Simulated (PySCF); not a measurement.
# MnH₃: relaxation and vibrations of the singlet

Where does singlet MnH₃ go from a trigonal pyramidal start, is the end point a minimum, and what are its modes, charges and moments?

Method: PBE0, basis Mn def2-TZVP, H def2-TZVP, no relativity, density fitting; program: PySCF 2.14.0.

### Step 1. The system as given

4 atoms, charge 0, spin multiplicity 1.

Bond lengths: Mn1–H2 1.510 Å, Mn1–H3 1.510 Å, Mn1–H4 1.510 Å. Angles: H2–Mn1–H3 99.8°, H2–Mn1–H4 99.8°, H3–Mn1–H4 99.8°.

Z-matrix (Å, degrees; charge 0 multiplicity 1):
```
Mn
H  1 1.5100
H  1 1.5100 2 99.75
H  1 1.5100 2 99.75 3 -101.77
```

### Step 2. Finding the electronic state

One driver script runs all steps and calls PySCF; scf.py shows how it sets up the SCF of each step. The optimiser is the driver's own. After this first run the driver tries any further starts and a stability analysis.

scf.py reads:

```python
from pyscf import gto, scf, dft
mol = gto.M(atom='''
Mn     0.000000     0.000000     0.000000
H      1.333300     0.000000     0.708900
H     -0.666600     1.154600     0.708900
H     -0.666600    -1.154600     0.708900''',
    basis={'Mn': 'def2-TZVP', 'H': 'def2-TZVP'},
    charge=0, spin=0)
mf = dft.RKS(mol, xc='PBE0')
mf.grids.atom_grid = (50, 194)
aux = {'Mn': 'def2-universal-JKFIT', 'H': 'def2-universal-JKFIT'}
mf = mf.density_fit(auxbasis=aux)
mf.conv_tol = 1e-08
mf.diis_space = 10
mf.max_cycle = 60
mf.init_guess = 'minao'
mf.verbose = 4
mf.kernel()
```

Command:

```bash
$ OMP_NUM_THREADS=2 python axn.py task.json out
```

Standard output, cut to the lines that bear on the results:

```text
[... the frontier levels of the middle cycles are left out ...]
init E= -1151.25862306255
cycle= 1 E= -1143.84659730215  delta_E= 7.41  |g|= 5.37  |ddm|= 15.6
  HOMO = -3.51628474075024  LUMO = -1.47931907894298  gap/eV = 55.42866
cycle= 2 E= -1130.37296738533  delta_E= 13.5  |g|= 12.7  |ddm|= 16.3
  HOMO = -1.48359439944905  LUMO = -0.853026058525312  gap/eV = 17.15864
cycle= 3 E= -1141.97484388227  delta_E= -11.6  |g|= 8.46  |ddm|= 2.26
cycle= 4 E= -1145.06543054689  delta_E= -3.09  |g|=  7.3  |ddm|= 0.621
cycle= 5 E= -1144.5041910026  delta_E= 0.561  |g|= 7.51  |ddm|= 0.133
cycle= 6 E= -1144.77888882239  delta_E= -0.275  |g|= 7.37  |ddm|= 0.098
cycle= 7 E= -1145.12054598251  delta_E= -0.342  |g|= 7.19  |ddm|= 0.0913
cycle= 8 E= -1146.51958202147  delta_E= -1.4  |g|= 6.43  |ddm|= 0.279
cycle= 9 E= -1152.16990622421  delta_E= -5.65  |g|= 1.03  |ddm|= 2.12
cycle= 10 E= -1152.32905397269  delta_E= -0.159  |g|= 0.413  |ddm|= 0.573
cycle= 11 E= -1152.3565107917  delta_E= -0.0275  |g|= 0.148  |ddm|= 0.238
cycle= 12 E= -1152.36172716323  delta_E= -0.00522  |g|= 0.0582  |ddm|= 0.149
cycle= 13 E= -1152.36254246013  delta_E= -0.000815  |g|= 0.0164  |ddm|= 0.0428
cycle= 14 E= -1152.36300109777  delta_E= -0.000459  |g|= 0.0127  |ddm|= 0.0483
cycle= 15 E= -1152.36340576408  delta_E= -0.000405  |g|= 0.00773  |ddm|= 0.0512
cycle= 16 E= -1152.36367217043  delta_E= -0.000266  |g|= 0.00724  |ddm|= 0.0359
cycle= 17 E= -1152.3647696583  delta_E= -0.0011  |g|= 0.00594  |ddm|= 0.177
cycle= 18 E= -1152.36526806728  delta_E= -0.000498  |g|= 0.00701  |ddm|= 0.123
cycle= 19 E= -1152.3650790382  delta_E= 0.000189  |g|= 0.00833  |ddm|= 0.0552
cycle= 20 E= -1152.36554832377  delta_E= -0.000469  |g|= 0.00605  |ddm|= 0.216
cycle= 21 E= -1152.36555688405  delta_E= -8.56e-06  |g|= 0.00336  |ddm|= 0.0109
cycle= 22 E= -1152.36556024074  delta_E= -3.36e-06  |g|= 0.00108  |ddm|= 0.0102
cycle= 23 E= -1152.36556097295  delta_E= -7.32e-07  |g|= 0.000765  |ddm|= 0.00672
cycle= 24 E= -1152.36556097364  delta_E= -6.93e-10  |g|= 0.000682  |ddm|= 0.000837
cycle= 25 E= -1152.3655611239  delta_E= -1.5e-07  |g|= 0.000103  |ddm|= 0.00234
cycle= 26 E= -1152.36556112788  delta_E= -3.97e-09  |g|= 5.67e-05  |ddm|= 0.0003
  HOMO = -0.253046374773376  LUMO = -0.101490364001776  gap/eV = 4.12405
Extra cycle  E= -1152.36556112739  delta_E= 4.89e-10  |g|= 9.77e-05  |ddm|= 7.8e-05
converged SCF energy = -1152.36556112739
```

This step, with its further starts and checks, took 5.6 s on 2 threads of Arm Neoverse V1, shared host.

The starts that the driver tried:

```tsv
start	energy (Eh)
the minimal-basis guess	-1152.365561
a thermally smeared density	-1152.340971
a smeared PBE density	-1152.365561
```

The test of internal stability and the other starts found no lower closed-shell solution.

### Step 3. Trigonal pyramidal start, singlet: relaxation

The program finds C3v symmetry in the start, which this walk keeps.

scf.py: that of step 2 with these lines changed.

```diff
@@ -3,4 +3,4 @@
-Mn     0.000000     0.000000     0.000000
-H      1.333300     0.000000     0.708900
-H     -0.666600     1.154600     0.708900
-H     -0.666600    -1.154600     0.708900''',
+Mn     0.000000     0.000000    -0.036979
+H      1.333242     0.000021     0.671922
+H     -0.666640     1.154610     0.671921
+H     -0.666603    -1.154632     0.671921''',
@@ -16 +15,0 @@
-mf.init_guess = 'minao'
```

Energy and gradient, step by step:

```tsv
step	energy (Eh)	change (kJ/mol)	largest symmetric gradient (Eh/bohr)
0	-1152.365561	0.00	0.01948
1	-1152.371001	-14.28	0.01733
2	-1152.376106	-27.69	0.00694
3	-1152.376323	-28.25	0.00578
4	-1152.376490	-28.69	0.00209
5	-1152.376519	-28.77	0.00032
6	-1152.376521	-28.77	0.00003
```

The walk took 4.3 s.

After 6 steps and 28.8 kJ/mol it ends at C3v: Mn–H 1.538 Å (×3); H–Mn–H 113.3° (×3).

### Step 4. Is it a minimum? Harmonic modes

On the finer grid the gradient is checked again; gradients at displacements of ±0.02 bohr then give force constants and infrared intensities.

scf.py: that of step 3 with these lines changed.

```diff
@@ -3,4 +3,4 @@
-Mn     0.000000     0.000000    -0.036979
-H      1.333242     0.000021     0.671922
-H     -0.666640     1.154610     0.671921
-H     -0.666603    -1.154632     0.671921''',
+Mn     0.000000     0.000000    -0.021242
+H      1.483455     0.000024     0.385976
+H     -0.741749     1.284698     0.385975
+H     -0.741707    -1.284722     0.385975''',
@@ -10 +10 @@
-mf.grids.atom_grid = (50, 194)
+mf.grids.atom_grid = (75, 302)
@@ -13 +13 @@
-mf.conv_tol = 1e-08
+mf.conv_tol = 1e-10
```

The driver hands on the density of the step before, so the log starts near convergence.

SCF at the final geometry:

```text
init E= -1152.37656293671
  HOMO = -0.266451065643062  LUMO = -0.0985084385068293  gap/eV = 4.56995
cycle= 1 E= -1152.37656293666  delta_E= 4.32e-11  |g|= 1.95e-05  |ddm|= 9.06e-06
  HOMO = -0.26644322085548  LUMO = -0.0985019308291224  gap/eV = 4.56992
cycle= 2 E= -1152.37656293588  delta_E= 7.79e-10  |g|= 7.75e-05  |ddm|= 3.39e-05
  HOMO = -0.266449491067391  LUMO = -0.09850713986402  gap/eV = 4.56994
cycle= 3 E= -1152.37656293672  delta_E= -8.32e-10  |g|= 6.35e-07  |ddm|= 2.7e-05
  HOMO = -0.266449490985682  LUMO = -0.0985071420162407  gap/eV = 4.56994
cycle= 4 E= -1152.37656293672  delta_E= 1.59e-12  |g|= 5.46e-07  |ddm|= 1.59e-06
  HOMO = -0.266449489641843  LUMO = -0.0985071436317413  gap/eV = 4.56994
Extra cycle  E= -1152.37656293672  delta_E= -4.09e-12  |g|= 4.93e-07  |ddm|= 2.24e-06
converged SCF energy = -1152.37656293672
```

The whole step took 9 s.

Geometry: C3v; Mn–H 1.538 Å (×3); H–Mn–H 113.3° (×3).

Modes, for the most abundant isotopes:

| symmetry | ω (cm⁻¹) | IR (km/mol) | μ (u) |
| --- | --- | --- | --- |
| a1 | 672 | 155 | 1.06 |
| e | 793 | 72.6 | 1.03 |
| e | 1912 | 687 | 1.03 |
| a1 | 1962 | 10.3 | 1.01 |

Every mode is real; the point is a minimum.

Constants and moments:

- Dipole moment: 1.87 D
- Highest occupied level: -7.25 eV
- Lowest empty level: -2.68 eV
- Rotational constants: 4.434, 4.434, 2.534 cm⁻¹
- Zero-point energy: 48.1 kJ/mol
- Principal polarisabilities: 23.0, 40.7, 40.7 bohr³
- Atomisation energy without zero-point energy: 293 kJ/mol
- Principal traceless quadrupole moments about the centre of mass: -2.17, -2.17, 4.34 D Å
- Entropy at 298.15 K and 1 bar: 221.1 J/(mol K)
- Heat capacity Cp at 298.15 K: 42.7 J/(mol K)
- Enthalpy at 298.15 K above 0 K: 10.67 kJ/mol
- Rotational symmetry number: 3

Populations by atom (charges in e):

```
  atom  Mulliken  Löwdin  polar tensor  Mayer order to Mn1
   Mn1      0.30    0.20          0.92                   –
H2,3,4     -0.10   -0.07         -0.31                0.99
```

Outer orbital energies (eV). occupied: -56.03, -56.01, -56.01, -9.51, -8.62, -8.62, -7.25, -7.25; empty: -2.68, -2.12, -2.12, 0.20.

Mulliken populations on Mn1: s 6.69, p 12.33, d 5.69, f 0.00.

### Step 5. A spin-polarised start

A stability analysis found the closed shell of the lowest minimum unstable towards spin polarisation, so the unrestricted solution is followed.

The program finds C3v symmetry in the start, which may break. The walk stops when the largest gradient is under 0.0003 Eh/bohr and the energy has settled too.

scf.py: that of step 4 with these lines changed.

```diff
@@ -9,2 +9,2 @@
-mf = dft.RKS(mol, xc='PBE0')
-mf.grids.atom_grid = (75, 302)
+mf = dft.UKS(mol, xc='PBE0')
+mf.grids.atom_grid = (50, 194)
@@ -13 +13 @@
-mf.conv_tol = 1e-10
+mf.conv_tol = 1e-08
```

Steps of the walk:

```tsv
step	energy (Eh)	change (kJ/mol)	largest gradient (Eh/bohr)
0	-1152.402492	0.00	0.00940
1	-1152.403354	-2.26	0.00493
2	-1152.404036	-4.05	0.00314
3	-1152.404244	-4.60	0.00296
4	-1152.405251	-7.24	0.00721
5	-1152.405491	-7.88	0.00327
6	-1152.405579	-8.11	0.00354
7	-1152.405627	-8.23	0.00251
8	-1152.405654	-8.30	0.00081
9	-1152.405657	-8.31	0.00010
10	-1152.405657	-8.31	0.00013
```

The walk took 16 s.

Geometry (Å) and forces (eV/Å) at some steps:

```
step 0
Mn   0.000   0.000  -0.021  -0.187   0.000  -0.483
H    1.483   0.000   0.386   0.110   0.000   0.196
H   -0.742   1.285   0.386   0.038   0.306   0.144
H   -0.742  -1.285   0.386   0.039  -0.306   0.144
step 1
Mn  -0.009   0.000  -0.057  -0.135   0.000  -0.254
H    1.465   0.000   0.400   0.002   0.000   0.113
H   -0.728   1.293   0.397   0.067   0.184   0.070
H   -0.728  -1.293   0.397   0.067  -0.184   0.070
step 5
Mn  -0.119   0.000  -0.132  -0.168   0.000   0.008
H    1.284   0.000   0.452   0.039   0.000   0.050
H   -0.582   1.419   0.408   0.064  -0.049  -0.029
H   -0.582  -1.419   0.408   0.064   0.050  -0.029
step 10
Mn  -0.164   0.000  -0.136   0.006   0.000  -0.001
H    1.232   0.000   0.465  -0.007   0.000   0.002
H   -0.534   1.448   0.404   0.001  -0.002   0.000
H   -0.534  -1.448   0.404   0.001   0.002   0.000
```

End point (Cs, 10 steps, 8.3 kJ/mol gained): Mn–H 1.520 Å, Mn–H 1.589 Å (×2); H–Mn–H 94.6° (×2), H–Mn–H 131.4°.

### Step 6. Hessian and properties

As before: finer grid, then central differences.

scf.py: that of step 5 with these lines changed.

```diff
@@ -3,4 +3,4 @@
-Mn     0.000000     0.000000    -0.021242
-H      1.483455     0.000024     0.385976
-H     -0.741749     1.284698     0.385975
-H     -0.741707    -1.284722     0.385975''',
+Mn    -0.010851    -0.000001    -0.029479
+H      1.384682     0.000080     0.571018
+H     -0.381435     1.447808     0.510182
+H     -0.381273    -1.447847     0.510191''',
@@ -10 +10 @@
-mf.grids.atom_grid = (50, 194)
+mf.grids.atom_grid = (75, 302)
@@ -13 +13 @@
-mf.conv_tol = 1e-08
+mf.conv_tol = 1e-10
```

Log of the central SCF (cycles and frontier levels):

```text
init E= -1152.40571491464
[... the frontier-level lines of each cycle are left out ...]
cycle= 1 E= -1152.40571491467  delta_E= -3.32e-11  |g|= 2.26e-06  |ddm|= 5.43e-06
Extra cycle  E= -1152.40571491469  delta_E= -1.59e-11  |g|= 4.79e-06  |ddm|= 5.72e-06
converged SCF energy = -1152.40571491469  <S^2> = 1.8095323  2S+1 = 2.8702141
```

The whole step took 43 s on 2 threads of Arm Neoverse V1, shared host.

Geometry: Cs; Mn–H 1.519 Å, Mn–H 1.589 Å (×2); H–Mn–H 94.6° (×2), H–Mn–H 131.3°.

Modes, for the most abundant isotopes:

```tsv
symmetry	ω (cm⁻¹)	IR (km/mol)	μ (u)	type
a''	123i	58.3	1.02	bend
a'	331	42.5	1.03	bend
a'	425	169	1.05	bend
a''	1737	514	1.04	stretch
a'	1770	126	1.02	stretch
a'	1977	78.4	1.03	stretch
```

1 mode is imaginary, the largest at 123i cm⁻¹: a saddle point, not a minimum.

Properties at this point:

```yaml
Dipole_moment: 2.59 D
Highest_occupied_level: -7.06 eV
Lowest_empty_level: -2.32 eV
Rotational_constants: 5.381, 3.369, 2.562 cm⁻¹
Zero-point_energy_real_modes: 37.3 kJ/mol
Principal_polarisabilities: 27.8, 36.5, 46.2 bohr³
Atomisation_energy_without_zero-point_energy: 370 kJ/mol
Principal_traceless_quadrupole_moments_about_the_centre_of_mass: -5.21, 1.63, 3.57 D Å
Spin_squared_⟨S²⟩: 1.810
```

Charges (e) and bond orders:

```
atom  Mulliken  Löwdin  polar tensor  spin (Mulliken)  Mayer order to Mn1
 Mn1      0.31    0.27          0.88            -0.04                   –
  H2     -0.03   -0.02         -0.16             0.01                0.98
H3,4     -0.14   -0.12         -0.36             0.02                0.96
```

Mulliken populations on Mn1: s 6.77, p 12.41, d 5.51, f 0.00.

### Step 7. All stationary points

| spin | group | bonds | imaginary modes (cm⁻¹) | ΔE (kJ/mol) | with zero-point energy |
| --- | --- | --- | --- | --- | --- |
| broken-symmetry (Ms = 0) | Cs | Mn–H 1.519 Å, Mn–H 1.589 Å (×2) | 123i | -76.5 | – |
| singlet | C3v | Mn–H 1.538 Å (×3) | none | 0.0 | 0.0 |

### Step 8. What came out

| quantity | value |
| --- | --- |
| minimum | singlet, C3v (closed shell, unstable towards spin polarisation) |
| geometry | Mn–H 1.538 Å (×3); H–Mn–H 113.3° (×3) |
| wavenumbers (cm⁻¹) | 672 (a1), 793 (e), 1912 (e), 1962 (a1) |
| dipole moment | 1.87 D |
| highest occupied, lowest empty level | -7.25, -2.68 eV |
| polar-tensor charge of Mn1 | +0.92 e |
| zero-point energy | 48.1 kJ/mol |

The strongest infrared band lies at 1912 cm⁻¹ (e, stretch). Other starts or spin states, not run here, may lie lower. Spin polarisation would lower this closed shell, so its numbers describe a constrained state.

The search up to here took 89 s.
